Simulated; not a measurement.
# P: the cost of one run

Program: an electronic-structure code. Level of theory: DFT PBEsol, scalar-relativistic, plane waves, PAW. These are calculated values, not measurements.

## Step 1: The starting structure

The structure is trigonal, space group R-3m (No. 166). Conventional cell: a = 3.618 Å, b = 3.618 Å, c = 7.007 Å, α = 90.00°, β = 90.00°, γ = 120.00°. P (site symmetry -3m) is surrounded by 6 P at 3.13 Å.

Coordinates:

```cif
data_structure
_symmetry_space_group_name_H-M 'P 1'
_symmetry_Int_Tables_number 1
_cell_length_a 3.1334
_cell_length_b 3.1334
_cell_length_c 3.1334
_cell_angle_alpha 70.517
_cell_angle_beta 70.517
_cell_angle_gamma 70.517
_cell_volume 26.47
loop_
_atom_site_label
_atom_site_type_symbol
_atom_site_fract_x
_atom_site_fract_y
_atom_site_fract_z
_atom_site_occupancy
P1 P 0.00000 0.00000 0.00000 1
```

This is candidate A: alpha-mercury type (R-3m, No. 166).

(A quick probe on a coarse mesh, which set the mesh and smearing, is not shown.)

## Step 3: Coarse relaxation (candidate A)

The input, input.yaml:

```yaml
crystal:
  lattice:
    - [1.8088002694, 1.0443113225, 2.3357564962]
    - [-1.8088002694, 1.0443113225, 2.3357564962]
    - [0.0, -2.0886226449, 2.3357564962]
  atoms:
    - { symbol: P, position: [0.0, 0.0, 0.0] }
basis:
  ecutwfc: 420
kpoints:
  mp_grid: { grid: [6, 6, 6] }
hamiltonian:
  xc: pbesol
scf:
  occupations: { method: gaussian, width: 0.1 }
  lower_state_search: "off"
output:
  forces: true
  stress: true
  eigenvalues: true
relax:
  adjacent_minimum: "off"
  f_tol: 0.04
  max_steps: 70
  cell: { stress_tol: 0.4 }
```

Q: Estimate wall time and peak memory on 1 thread of an x86-64 CPU, shared host.

About 13 s, with a peak of 0.33 GiB.
